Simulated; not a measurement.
# BiAs (buckled honeycomb monolayer, one sheet): testing the settings of optics runs

Which of these optics inputs for BiAs (buckled honeycomb monolayer, one sheet) end well? Each is run as it stands.

Method: plane waves, PAW; the settings change from run to run, as each input shows.

5 further runs of the same task are left out: 5 for a known fault of the program.

## 1. The structure to begin with

It takes space group P3m1 (No. 156, trigonal). Conventional cell: a = 3.969 Å, b = 3.969 Å, c = 26.719 Å, α = 90.00°, β = 90.00°, γ = 120.00°. As (site symmetry 3m) has 3 Bi at 2.75 Å as nearest neighbours. Bi (site symmetry 3m) is surrounded by 3 As at 2.75 Å.

Coordinates:

```xyz
2
Lattice="3.9686 0.0000 0.0000 -1.9843 3.4369 0.0000 0.0000 0.0000 26.7185" Properties=species:S:1:pos:R:3 pbc="T T T"
As    0.0000    2.2913    8.4653
Bi    1.9843    1.1456    9.9939
```

Cell and atoms come from an earlier r2SCAN relaxation. The cell holds one sheet and vacuum, and is periodic in the plane alone; ε, where given, is a mean over the whole height of the cell, so ε₂ and ε₁ − 1 scale inversely with that height and aren't the sheet's own values. No run includes spin-orbit coupling, which matters for Bi.

For scale, an earlier run with the standard settings (PBE with spin-orbit coupling, 6×6×1, gaussian width 0.1 eV, scissors 0 eV) gave ε∞ 4.50 (xx, yy), 2.07 (zz); tallest peak of ε₂: 5.5 at 1.90 eV (complete to 8.6 eV).

## 2. Try 1

input.yaml

```yaml
crystal:
  lattice:
    - [3.9685956577, 0.0, 0.0]
    - [-1.9842978289, 3.4369046569, 0.0]
    - [0.0, 0.0, 26.7185309572]
  atoms:
    - { symbol: As, position: [0.3333333333, 0.6666666667, 0.3168331251] }
    - { symbol: Bi, position: [0.6666666667, 0.3333333333, 0.3740456327] }
  periodic: [true, true, false]
kpoints:
  mp_grid: { grid: [6, 6, 1] }
hamiltonian:
  xc: r2scan
scf:
  occupations: { method: fixed }
output:
  optics:
    e_range: [0.5, 10]
    de: 40
    sigma: 0.4
    scissors: 0
    scheme: gaussian
    bands: scf
```

The log of the run (excerpt; [...] marks lines left out):

```text
[...]
Pseudopotentials: kind: paw
Pseudopotential: As, paw, valence charge 15, recommended cutoff 500 eV (meta_gga), As.paw
Pseudopotential: Bi, paw, valence charge 15, recommended cutoff 500 eV (meta_gga), Bi.paw
Functional definition: r2SCAN
[...]
Crystal: 2 atoms, lattice volume = 364.432 Å³
Basis set: ecut = 500 eV, 9307 PW (Γ), exchange–correlation on 120×120×800 points (64 copies of the dense FFT grid, shifted against one another)
Bands: 19, of which v1, the nominal top of the filled ones, is band 15 counted from 1 (14 counted from 0)
Symmetry: 6 space group operations
Space group: P3m1 (ITA 156), of the structure as read, at distance tolerance 7.1e-5 Å
k-points: 7 of 36 (time reversal used)
[...]
SCF iter   1: F=—  HF=-17275.400883 eV  |F-HF|=—  |Δ(HF+E_count)|=         —  Δρ=1.44e-3  dr2=1.41e-2  dr2_τ=4.53e-3  ethr=1.77e-3  ⟨swp⟩=7.3  Hψ=697  notcnv=0  defer=12
[...]
SCF iter  13: F=-17275.406861 eV  HF=-17275.406861 eV  |F-HF|=1.46e-11  |Δ(HF+E_count)|=  2.91e-11  Δρ=2.84e-8  dr2=2.43e-12  dr2_τ=3.73e-14  ethr=1.00e-12  ⟨swp⟩=14.1  Hψ=902  notcnv=0
[...]
SCF converged after 13 iterations
Free energy (F): -17275.406861 eV
[...]
E sigma→0 (E₀):  -17275.406861 eV
Fermi energy:    -5.069893 eV
[...]
--- Band table (eV; the first three rows and the last of 7) ---
  k-point 0: bands = ["-40.6506", "-40.6506", "-40.6286", "-40.6286", "-40.6172", "-28.1003", "-28.1003", "-28.0193", "-28.0193", "-28.0135", "-18.3299", "-12.8457", "-5.5713", "-5.0699", "-5.0699", "-3.5964", "-1.5234", "-1.5234", "-0.5716"]
[...]
  ° read free of the cell's end (the report's vacuum.weakly_bound_levels)
```

It took 34 s on 1 × NVIDIA H100 80GB HBM3 with 2 threads of AMD EPYC 7R13 (Zen 3), shared host; peak host memory 2 GiB.

Diagnosis: The run ended without an error, but left no usable result. The energy step is wider than the whole range. Cure: take a step of about 0.05 eV.

## 3. Try 2

input.yaml: that of step 2 with these lines changed.

```diff
@@ -17,6 +17,6 @@
   optics:
-    e_range: [0.5, 10]
-    de: 40
-    sigma: 0.4
-    scissors: 0
+    e_range: [2, 20]
+    de: 0.1
+    sigma: 0.03
+    scissors: 0.6
     scheme: gaussian
```

The log of the run:

```text
Engine: dft, x86_64-unknown-linux-gnu
[... 4 set-up lines as earlier in the session ...]
  parameter k0 = 0.174
  parameter k1 = 0.065
  parameter a1 = 4.9479
  exchange = r2scan_x(k0 = k0, k1 = k1, a1 = a1)
  correlation = r2scan_c
Crystal: 2 atoms, lattice volume = 364.432 Å³
Basis set: ecut = 500 eV, 9307 PW (Γ), exchange–correlation on 120×120×800 points (64 copies of the dense FFT grid, shifted against one another)
Bands: 19, of which v1, the nominal top of the filled ones, is band 15 counted from 1 (14 counted from 0)
[... 2 set-up lines as earlier in the session ...]
k-points: 7 of 36 (time reversal used)
Non-local potential: As, projectors of the file, l = 0: 2, l = 1: 2, l = 2: 3, l = 3: 1
Non-local potential: Bi, projectors of the file, l = 0: 2, l = 1: 2, l = 2: 2, l = 3: 2
PAW form: soft (Blöchl's): semilocal exchange-correlation on the pseudo side does not see the compensation charge
PAW frozen core: As, regenerated for the run's functional (the file was generated under x = pbe(κ = 0.804, μ = 0.2195149727645171), c = pbe(β = 0.06672455060314922))
PAW frozen core: Bi, regenerated for the run's functional (the file was generated under x = pbe(κ = 0.804, μ = 0.2195149727645171), c = pbe(β = 0.06672455060314922))
PAW one-centre angular grid: As, 590 points (default); XC on 160 Gauss nodes
PAW one-centre angular grid: Bi, 590 points (default); XC on 160 Gauss nodes
Initial density: superposition of atomic densities (neutral atoms: chi_scale 0, normalization atom), corrected by the library's trained network
Initial wavefunctions: pseudopotential atomic-orbital guess
Functional: x = r2scan, c = r2scan; τ floored in thin density (d = 2e-4 eV/Å³)
SCF iter   1: F=—  HF=-17275.400883 eV  |F-HF|=—  |Δ(HF+E_count)|=         —  Δρ=1.44e-3  dr2=1.41e-2  dr2_τ=4.53e-3  ethr=1.77e-3  ⟨swp⟩=7.3  Hψ=697  notcnv=0  defer=12
preconditioner: auto → none  [insulator: Δε(μ)=1.452 eV  Ē_g=9.145 eV  n_scr=14 (ndim 8)  ℏωp=6.1 eV  f_vac=0.783  ε∞_Penn≈1.4]
SCF iter   2: F=—  HF=-17275.413896 eV  |F-HF|=—  |Δ(HF+E_count)|=   1.30e-2  Δρ=1.45e-3  dr2=7.52e-2  dr2_τ=2.88e-4  ethr=4.69e-5  ⟨swp⟩=4.1  Hψ=387  notcnv=0  defer=13
SCF iter   3: F=—  HF=-17275.408882 eV  |F-HF|=—  |Δ(HF+E_count)|=   5.01e-3  Δρ=8.92e-4  dr2=2.69e-2  dr2_τ=8.73e-5  ethr=4.69e-5  ⟨swp⟩=4.1  Hψ=266  notcnv=0  defer=13
SCF iter   4: F=—  HF=-17275.406696 eV  |F-HF|=—  |Δ(HF+E_count)|=   2.19e-3  Δρ=3.97e-4  dr2=3.42e-3  dr2_τ=9.78e-6  ethr=4.69e-5  ⟨swp⟩=2.3  Hψ=158  notcnv=0  defer=13
SCF iter   5: F=—  HF=-17275.406726 eV  |F-HF|=—  |Δ(HF+E_count)|=   3.08e-5  Δρ=7.88e-5  dr2=3.98e-5  dr2_τ=8.01e-7  ethr=1.14e-5  ⟨swp⟩=3.1  Hψ=190  notcnv=0  defer=13
SCF iter   6: F=—  HF=-17275.406737 eV  |F-HF|=—  |Δ(HF+E_count)|=   1.11e-5  Δρ=4.31e-5  dr2=7.94e-6  dr2_τ=1.58e-7  ethr=1.33e-7  ⟨swp⟩=3.3  Hψ=266  notcnv=0  defer=13
SCF iter   7: F=—  HF=-17275.406732 eV  |F-HF|=—  |Δ(HF+E_count)|=   5.67e-6  Δρ=7.60e-5  dr2=2.91e-5  dr2_τ=7.72e-7  ethr=2.65e-8  ⟨swp⟩=3.0  Hψ=264  notcnv=0  defer=13  recentre
SCF iter   8: F=—  HF=-17275.406743 eV  |F-HF|=—  |Δ(HF+E_count)|=   1.08e-5  Δρ=1.07e-5  dr2=4.34e-7  dr2_τ=1.04e-8  ethr=2.65e-8  ⟨swp⟩=3.0  Hψ=277  notcnv=0  defer=12
SCF iter   9: F=—  HF=-17275.406861 eV  |F-HF|=—  |Δ(HF+E_count)|=   1.19e-4  Δρ=2.09e-6  dr2=1.17e-8  dr2_τ=1.18e-9  ethr=1.45e-9  ⟨swp⟩=4.0  Hψ=335  notcnv=0  defer=12
SCF iter  10: F=—  HF=-17275.406861 eV  |F-HF|=—  |Δ(HF+E_count)|=   2.68e-8  Δρ=1.25e-6  dr2=5.97e-9  dr2_τ=1.72e-10  ethr=3.90e-11  ⟨swp⟩=2.9  Hψ=234  notcnv=0  defer=12
SCF iter  11: F=—  HF=-17275.406861 eV  |F-HF|=—  |Δ(HF+E_count)|=   1.27e-9  Δρ=4.84e-7  dr2=1.26e-9  dr2_τ=1.16e-11  ethr=1.99e-11  ⟨swp⟩=3.1  Hψ=245  notcnv=0  defer=12
SCF iter  12: F=—  HF=-17275.406861 eV  |F-HF|=—  |Δ(HF+E_count)|=  4.37e-11  Δρ=9.43e-8  dr2=7.30e-11  dr2_τ=3.53e-13  ethr=4.20e-12  ⟨swp⟩=2.7  Hψ=255  notcnv=0  defer=12
SCF iter  13: F=-17275.406861 eV  HF=-17275.406861 eV  |F-HF|=1.46e-11  |Δ(HF+E_count)|=  2.91e-11  Δρ=2.84e-8  dr2=2.43e-12  dr2_τ=3.73e-14  ethr=1.00e-12  ⟨swp⟩=14.1  Hψ=902  notcnv=0
SCF 1 converged in 13 iterations: F = -17275.406861 eV  dr2 = 2.43e-12
Optics k sum: 0 of 7 k-points
[...]
SCF converged after 13 iterations
Free energy (F): -17275.406861 eV
Harris-Foulkes:  -17275.406861 eV  (|F-HF|=1.46e-11)
Internal energy: -17275.406861 eV  (E = F + TS)
E sigma→0 (E₀):  -17275.406861 eV
Fermi energy:    -5.069893 eV
--- Per-component energies (eV) ---
  E_band       = -789.621262
  E_kinetic    = 403.147604
  E_local      = -37022.155652  (includes V_loc(G=0)·N_el)
  E_nonlocal   = -109.299121
  E_hartree    = 18118.776540
  E_xc         = -213.593250
  E_vxc        = -239.286751  (∫ρ·V_xc dr)
  E_paw        = -12536.229785  (= ΣΔE_a)
  E_vpaw       = -75.224676  (= ΣTr[D̂ρ^β])
  E_aug_tail   = -0.000278  (compensation charges beyond the density's cutoff)
  E_vtau       = 15.644509  (kinetic-family band-sum trace: ∫τ·v_τ [+ j·A + Jᵃ·Aᵃ] dr)
  E_ewald      = 14084.528941
  E_core_change = -0.581861  (= ΣΔE_core)
  E_smearing   = -0.000000  (= −TS)
  E_closure    = -0.000000  (closes the sum)
  Σ components = -17275.406861   (vs F -17275.406861, Δ=0.00e0)
--- Band table (eV; the first three rows and the last of 7) ---
  k-point 0: bands = ["-40.6506", "-40.6506", "-40.6286", "-40.6286", "-40.6172", "-28.1003", "-28.1003", "-28.0193", "-28.0193", "-28.0135", "-18.3299", "-12.8457", "-5.5713", "-5.0699", "-5.0699", "-3.5964", "-1.5234", "-1.5234", "-0.5716"]
  k-point 1: bands = ["-40.6506", "-40.6502", "-40.6287", "-40.6286", "-40.6170", "-28.1044", "-28.0890", "-28.0262", "-28.0203", "-28.0061", "-18.0039", "-12.9294", "-6.9369", "-5.6164", "-5.5041", "-2.9834", "-1.5007 (-1.5007°)", "-1.0697", "-0.1628"]
  k-point 2: bands = ["-40.6505", "-40.6494", "-40.6289", "-40.6286", "-40.6165", "-28.1145", "-28.0674", "-28.0387", "-28.0213", "-27.9910", "-17.0962", "-13.5779", "-8.2530", "-6.3931", "-5.9415", "-3.4225", "-1.3571", "-0.7487", "0.7173"]
  k-point 6: bands = ["-40.6497", "-40.6495", "-40.6289", "-40.6288", "-40.6162", "-28.1013", "-28.0723", "-28.0338", "-28.0325", "-27.9834", "-15.4216", "-15.1236", "-8.7765", "-7.0533", "-6.9402", "-3.0020", "-1.1406", "-0.5906", "2.5670"]
  ° read free of the cell's end (the report's vacuum.weakly_bound_levels)
```

Wall time 36 s (1 × NVIDIA H100 80GB HBM3 with 2 threads of AMD EPYC 7R13 (Zen 3), shared host); peak host memory 2 GiB.

optics.tsv begins:

```
# eps_inf(xx yy zz) = 2.986317 2.986317 1.774119
# eps_inf_bands = summed_by_request
# eps_inf_summed_bands(xx yy zz) = 2.986317 2.986317 1.774119
# eps2_relative_error = 0.0076
# eps_inf_relative_error = 0.0037
# f_sum_n_eff(xx yy zz) = 9.237232 9.237232 7.678595 of n_electrons = 30.000000
# n_bands = 19
# valid_up_to_ev = 5.008256
# least_direct_gap_ev = 1.473480e0 at k(fractional) = 0.000000 0.000000 0.000000, k_point = 0, channel = 0, bands = 14 15 (counted from 0)
```

The dielectric function from optics.tsv (yy equals xx), one row in 2 (narrow peaks fall between the rows), cut at 5.0 eV, above which the bands summed leave lines out:

```csv
E (eV),ε₂ xx,ε₂ zz,ε₁ xx,ε₁ zz
2.00,0.01,0.00,4.51,1.91
2.20,1.24,0.00,4.23,1.95
2.40,1.18,0.00,4.10,2.01
2.60,1.00,0.05,4.39,2.12
2.80,1.26,0.09,5.79,2.26
3.00,2.73,0.26,5.15,2.20
3.20,4.78,0.41,7.76,2.22
3.40,5.39,0.39,1.59,1.97
3.60,3.62,0.15,1.04,2.04
3.80,2.90,0.17,1.46,2.24
4.00,2.67,0.25,2.39,2.45
4.20,4.55,0.57,2.45,2.54
4.40,4.60,0.75,-0.15,2.43
4.60,3.17,0.78,-0.76,2.40
4.80,2.31,0.70,-0.38,2.55
5.00,2.19,0.91,0.06,2.82
```

Tallest peaks of ε₂ in the range shown (mean of the periodic axes): 6.9 at 3.30 eV, 4.9 at 4.10 eV, 5.4 at 4.30 eV.

## 4. Summary

```tsv
try	settings	ended	result	fault	time
1	r2SCAN, 6×6×1, gaussian width 0.4 eV, scissors 0 eV	ended, no usable result		the energy step is wider than the whole range	34 s
2	r2SCAN, 6×6×1, gaussian width 0.03 eV, scissors 0.6 eV	converged	ε∞ 2.99 (xx, yy), 1.77 (zz); tallest peak of ε₂: 6.9 at 3.30 eV (complete to 5.0 eV)		36 s
```

In words: 1 ended, no usable result, 1 converged. For a sheet, ε refers to the whole height of the cell: in the plane ε − 1 falls as one over that height. These values shouldn't be quoted for the material: the settings weren't chosen for accuracy.
